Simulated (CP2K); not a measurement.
**BPNH3Cl (SMILES NB([PH])Cl) at PM6**

What is the vertical electron affinity of BPNH3Cl at PM6? 

The results are computed with CP2K 2026.2.

1 further run of the same task is left out (set aside as unsound or not needed).

**1. The structure to begin with**

The species is BPNH3Cl (7 atoms), meant as a doublet with charge 0. SMILES: `NB([PH])Cl`. Geometry: relaxed at GFN2-xTB. This is one conformer, not always the lowest.

Bond lengths: N1–B2 1.389 Å, B2–P3 1.906 Å, B2–Cl4 1.745 Å, N1–H5 1.007 Å, N1–H6 1.006 Å, P3–H7 1.389 Å. Angles: N1–B2–P3 119.9°, N1–B2–Cl4 117.7°, P3–B2–Cl4 122.4°, B2–N1–H5 123.6°, B2–N1–H6 123.2°, B2–P3–H7 95.4°, H5–N1–H6 113.3°.

**2. Energy and gradient at PM6**

File qs.inp:

```
&GLOBAL
   PROJECT_NAME qs
   RUN_TYPE ENERGY_FORCE
   PRINT_LEVEL MEDIUM
&END
&FORCE_EVAL
   METHOD QS
   &DFT
      CHARGE 0
      MULTIPLICITY 2
      UKS T
      &QS
         METHOD PM6
         EPS_DEFAULT 1.0E-10
         &SE
            &COULOMB
               CUTOFF [angstrom] 50
               RC_RANGE [angstrom] 0
            &END
            &EXCHANGE
               CUTOFF [angstrom] 50
               RC_RANGE [angstrom] 0
            &END
         &END
      &END
      &POISSON
         PERIODIC NONE
         POISSON_SOLVER ANALYTIC
      &END
      &SCF
         SCF_GUESS ATOMIC
         EPS_SCF 1.0E-06
         MAX_SCF 80
         &DIAGONALIZATION
            ALGORITHM STANDARD
         &END
         &MIXING
            METHOD DIRECT_P_MIXING
            ALPHA 0.4
         &END
      &END
      &PRINT
         &MOMENTS
            PERIODIC F
            REFERENCE COM
            MAX_MOMENT 1
         &END
         &MO ON
            ENERGIES T
            OCCUPATION_NUMBERS T
            NDIGITS 6
            &EACH
               QS_SCF 0
            &END
            ADD_LAST NUMERIC
         &END
         &HIRSHFELD OFF
         &END
      &END
   &END
   &SUBSYS
      &CELL
         ABC [angstrom] 18.8 19.7 18.5
         PERIODIC NONE
      &END
      &COORD
         SCALED T
         N    0.46335984   0.56102538   0.50759054
         B    0.49369388   0.49695279   0.50161703
         P    0.56591037   0.46949036   0.56776189
         Cl   0.46346410   0.44435431   0.43223811
         H    0.42480665   0.57822538   0.47453432
         H    0.47727367   0.59463604   0.54604027
         H    0.57519335   0.40536396   0.53802514
      &END
   &END
   &PRINT
      &FORCES ON
      &END
   &END
&END
```

Command:

```
$ OMP_NUM_THREADS=1 cp2k.psmp -i qs.inp -o qs.out
```

The program printed, shortened:

```text
CP2K| version string:                                       CP2K version 2026.2
[...]
 GLOBAL| Method name                                                        CP2K
[...]
 GLOBAL| Run type                                                   ENERGY_FORCE
[...]
                             - Atoms:                                          7
[...]
                             - Spherical basis functions:                     29
[...]
 Number of electrons:                                                         12
[...]
     1 P_Mix/Diag. 0.40E+00    0.0     0.41281649       -20.1883994434 -2.02E+01
[...]
    15 DIIS/Diag.  0.21E-06    0.0     0.00000066       -24.7320891190 -4.62E-11
  *** SCF run converged in    15 steps ***
  Core-core repulsion energy [eV]:                           1133.50194411995199
  Core Hamiltonian energy [eV]:                             -1068.85217415740999
  Two-electron integral energy [eV]:                        -1475.28828110838094
  Electronic energy [eV]:                                   -1806.49631471160046
  Total energy [eV]:                                         -672.99437059164848
  Atomic reference energy [eV]:                               672.90318289012009
  Heat of formation [kcal/mol]:                                -2.10283851938599
[...]
 SE_DIPOLE| Moment [Debye]          0.89531562      -1.81967356      -0.14279937
 SE_DIPOLE| Derivative [a.u.]       0.00000000       0.00000000       0.00000000
 ENERGY| Total FORCE_EVAL ( QS ) energy [hartree]            -24.732089119002381
 FORCES| Atomic forces [hartree/bohr]
 FORCES|   Atom     x               y               z               |f|
 FORCES|      1 -2.76470387E-03  8.81334565E-03  3.06693846E-03   9.73266462E-03
 FORCES|      2 -3.43978882E-02  2.71613555E-02 -2.31714669E-02   4.95769182E-02
 FORCES|      3  3.53733417E-02  1.83751502E-02  5.11907008E-02   6.48799453E-02
 FORCES|      4 -1.03937678E-02 -1.26181489E-02 -1.95249352E-02   2.54650974E-02
 FORCES|      5  2.29635745E-03 -2.22541394E-03  8.89090132E-04   3.31906704E-03
 FORCES|      6 -5.61426668E-04 -1.32777967E-03 -1.69825518E-03   2.22761519E-03
 FORCES|      7  1.04480873E-02 -3.81785088E-02 -1.07520721E-02   4.10166810E-02
 FORCES| Sum     2.35922393E-16 -3.74700271E-16 -4.99600361E-16
 FORCES| Total atomic force                                       6.67577852E-16
[...]
```

Wall time 1.1 s (1 thread of Intel Xeon 6975P-C (Granite Rapids), shared host); peak memory 0.19 GiB.

**3. The singlet anion**

File calc.inp:

```
&GLOBAL
  PROJECT_NAME calc
  RUN_TYPE ENERGY_FORCE
  PRINT_LEVEL MEDIUM
&END GLOBAL

&FORCE_EVAL
  METHOD Quickstep
  &DFT
    CHARGE -1
    MULTIPLICITY 1
    &QS
      METHOD PM6
      EPS_DEFAULT 1.0E-10
      &SE
        &COULOMB
          CUTOFF [angstrom] 50
          RC_RANGE [angstrom] 0
        &END COULOMB
        &EXCHANGE
          CUTOFF [angstrom] 50
          RC_RANGE [angstrom] 0
        &END EXCHANGE
      &END SE
    &END QS
    &POISSON
      PERIODIC NONE
      POISSON_SOLVER ANALYTIC
    &END POISSON
    &SCF
      SCF_GUESS ATOMIC
      EPS_SCF 1.0E-06
      MAX_SCF 150
      &DIAGONALIZATION
        ALGORITHM STANDARD
      &END DIAGONALIZATION
      &MIXING
        METHOD DIRECT_P_MIXING
        ALPHA 0.4
      &END MIXING
    &END SCF
    &PRINT
      &MOMENTS
        PERIODIC F
        REFERENCE COM
        MAX_MOMENT 1
      &END MOMENTS
      &MO ON
        ENERGIES T
        OCCUPATION_NUMBERS T
        NDIGITS 6
        &EACH
          QS_SCF 0
        &END EACH
        ADD_LAST NUMERIC
      &END MO
      &HIRSHFELD OFF
      &END HIRSHFELD
    &END PRINT
  &END DFT
  &SUBSYS
    &CELL
      ABC [angstrom] 18.8 19.7 18.5
      PERIODIC NONE
    &END CELL
    &COORD
      SCALED T
      N    0.46335984   0.56102538   0.50759054
      B    0.49369388   0.49695279   0.50161703
      P    0.56591037   0.46949036   0.56776189
      Cl   0.46346410   0.44435431   0.43223811
      H    0.42480665   0.57822538   0.47453432
      H    0.47727367   0.59463604   0.54604027
      H    0.57519335   0.40536396   0.53802514
    &END COORD
  &END SUBSYS
  &PRINT
    &FORCES ON
    &END FORCES
  &END PRINT
&END FORCE_EVAL
```

Command:

```
$ OMP_NUM_THREADS=1 cp2k.psmp -i calc.inp -o calc.out
```

The program printed, shortened:

```text
CP2K| version string:                                       CP2K version 2026.2
[...]
 GLOBAL| Method name                                                        CP2K
[...]
 GLOBAL| Run type                                                   ENERGY_FORCE
[...]
                             - Atoms:                                          7
[...]
                             - Spherical basis functions:                     29
[...]
 Number of electrons:                                                         24
[...]
     1 P_Mix/Diag. 0.40E+00    0.0     0.80244255       -18.8646959377 -1.89E+01
[...]
    16 DIIS/Diag.  0.18E-06    0.0     0.00000052       -24.7891845002 -8.62E-12
  *** SCF run converged in    16 steps ***
  Core-core repulsion energy [eV]:                           1133.50194411995199
  Core Hamiltonian energy [eV]:                             -1106.95359104277441
  Two-electron integral energy [eV]:                        -1402.19273600483029
  Electronic energy [eV]:                                   -1808.04995904518955
  Total energy [eV]:                                         -674.54801492523757
  Atomic reference energy [eV]:                               672.90318289012009
  Heat of formation [kcal/mol]:                               -37.93073082651163
[...]
 SE_DIPOLE| Moment [Debye]          3.71579094      -1.50368583       3.27982746
 SE_DIPOLE| Derivative [a.u.]       0.00000000       0.00000000       0.00000000
 ENERGY| Total FORCE_EVAL ( QS ) energy [hartree]            -24.789184500174770
 FORCES| Atomic forces [hartree/bohr]
 FORCES|   Atom     x               y               z               |f|
 FORCES|      1 -2.33202185E-02  4.03381323E-02 -2.08842702E-03   4.66407444E-02
 FORCES|      2  1.72402990E-02  3.11250129E-03  2.15447676E-02   2.77685539E-02
 FORCES|      3  8.97625937E-03  2.63527019E-02  2.61114780E-02   3.81686706E-02
 FORCES|      4 -1.95112890E-02 -2.24968402E-02 -3.59084945E-02   4.66499539E-02
 FORCES|      5  5.74695922E-03 -3.96108566E-03  3.97998292E-03   8.03479956E-03
 FORCES|      6  5.74364348E-04 -7.26999746E-03 -3.79111853E-03   8.21920538E-03
 FORCES|      7  1.02936256E-02 -3.60754121E-02 -9.84818846E-03   3.87863494E-02
 FORCES| Sum     5.89805982E-17 -7.07767178E-16 -7.91033905E-16
 FORCES| Total atomic force                                       1.06308406E-15
[...]
```

Run time: 1.1 s. Hardware: 1 thread of Intel Xeon 6975P-C (Granite Rapids), shared host; peak memory 0.19 GiB.

**4. Outcome**

Level: PM6.

```
                                                  quantity           value
                             doublet BPNH3Cl: total energy    -24.73209 Eh
                            doublet BPNH3Cl: dipole moment          2.03 D
       doublet BPNH3Cl: HOMO energy (highest over α and β)        -9.21 eV
doublet BPNH3Cl: heat of formation at this unrelaxed shape   -2.1 kcal/mol
                 doublet BPNH3Cl: largest force on an atom      3.336 eV/Å
                               singlet anion: total energy    -24.78918 Eh
                                singlet anion: HOMO energy        -1.88 eV
  singlet anion: heat of formation at this unrelaxed shape  -37.9 kcal/mol
                   singlet anion: largest force on an atom      2.399 eV/Å
         vertical electron affinity (to the singlet anion)        1.554 eV
```

**Reading.** At fixed nuclei the extra electron is bound by 1.55 eV (36 kcal/mol). The largest force (doublet BPNH3Cl) is 3.34 eV/Å: the shape isn't a stationary point for this species at this level. A minimal valence basis can't be trusted even for the sign of an electron affinity.
